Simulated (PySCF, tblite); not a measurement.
# C₂H₈AlBS₂: geometry, infrared bands and NMR shifts

Wanted: the infrared bands and NMR shifts of C₂H₈AlBS₂ (`BC[S][AlH][S]C`), by calculation.

Computed with tblite 0.8.0 and PySCF 2.14.0, with density-fitted response routines of our own, on a single molecule in the gas phase. Atoms count from 0, in the outputs and in this text.

### 1 The molecule as given

14 atoms, charge 0, multiplicity 1; geometry from: force field or distance geometry start.

Bonds of the start (Å): B0–C1 1.58, C1–S2 1.82, S2–Al3 2.23, Al3–S4 2.28, S4–C5 1.81, B0–H6 1.20, B0–H7 1.18, C1–H8 1.12, C1–H9 1.11, Al3–H10 1.61, C5–H11 1.12, C5–H12 1.12, C5–H13 1.10.

### 2 Optimising the geometry with GFN2-xTB

What the job is given:

```
{"job": {"kind": "relax", "xc": "GFN2-xTB", "basis": "xTB"}, "charge": 0, "multiplicity": 1}
B     -3.863200     0.060000     0.025400
C     -2.578300     0.306000     0.912200
S     -1.231200     0.693000    -0.255400
Al     0.646100    -0.455200     0.132100
S      2.390900     0.616200     1.133800
C      3.966000     0.134100     0.393500
H     -4.125300     0.949500    -0.735800
H     -3.996600    -1.025100    -0.425600
H     -2.356600    -0.635200     1.486300
H     -2.724200     1.127000     1.637500
H      0.858200    -1.886700    -0.575400
H      4.248500    -0.900100     0.712900
H      4.767200     0.795100     0.802600
H      3.997900     0.221000    -0.706000
```

On the command line:

```sh
$ OMP_NUM_THREADS=1 python probes_run.py task.json out
```

One launch serves the whole session: the jobs run in the order shown.

**Question.** This job is followed by: GFN2-xTB harmonic vibrations, gas phase; GIAO PBE0/pcSseg-1 NMR shielding, non-relativistic, gas phase. Predict these results of the whole session: strongest single infrared mode (GFN2-xTB); zero-point energy (GFN2-xTB); 13C shifts against TMS (PBE0/pcSseg-1); 1H shifts against TMS (PBE0/pcSseg-1); 11B shifts against BF3·OEt2 (PBE0/pcSseg-1); 33S shifts against CS2 (PBE0/pcSseg-1); 27Al shifts against AlH4- (PBE0/pcSseg-1); surface potential, least and greatest.

**Answer**, as computed:

| quantity | value |
| --- | --- |
| strongest single infrared mode (GFN2-xTB) | 1950 cm⁻¹, 245 km/mol |
| zero-point energy (GFN2-xTB) | 58.5 kcal/mol |
| 13C shifts against TMS (PBE0/pcSseg-1) | 19.6, 12.6 ppm |
| 1H shifts against TMS (PBE0/pcSseg-1) | 3.66, 2.47, 2.33, 2.33, 2.17, 2.14, 1.67, 1.34 ppm |
| 11B shifts against BF3·OEt2 (PBE0/pcSseg-1) | -31.0 ppm |
| 33S shifts against CS2 (PBE0/pcSseg-1) | -183, -433 ppm |
| 27Al shifts against AlH4- (PBE0/pcSseg-1) | 85.8 ppm |
| surface potential, least and greatest | -0.91 V and 1.55 V |

The optimisation took 194 steps and gained 1.246 eV; among the close pairs (by a distance rule), B0–S2 changed most, from 2.722 to 2.010 Å. All 36 modes are real, so the xTB geometry is a minimum. The strongest single mode, at 1950 cm⁻¹, moves mainly H7. Unscaled tight-binding wavenumbers are off by several per cent, some by more. Its intensities can rank the bands wrongly. The structure rearranged or came apart on optimisation; the results belong to the end geometry, not to the formula as drawn. Shifts at one fixed geometry are not the observed spectrum, which averages over the motion. At PBE0/pcSseg-1: The largest span, 519 ppm, is at S2, where the paramagnetic term is -122 ppm. By nearest atom (PBE0/pcSseg-1), the HOMO sits on S4 78 % and the LUMO on Al3 33 %; H7, H10 about 18 % each.

Wall time with 14 atoms in the input: PBE0/pcSseg-1 NMR shielding in PySCF, 29 s, on one thread of Arm Neoverse V2. The hosts were shared with other jobs.
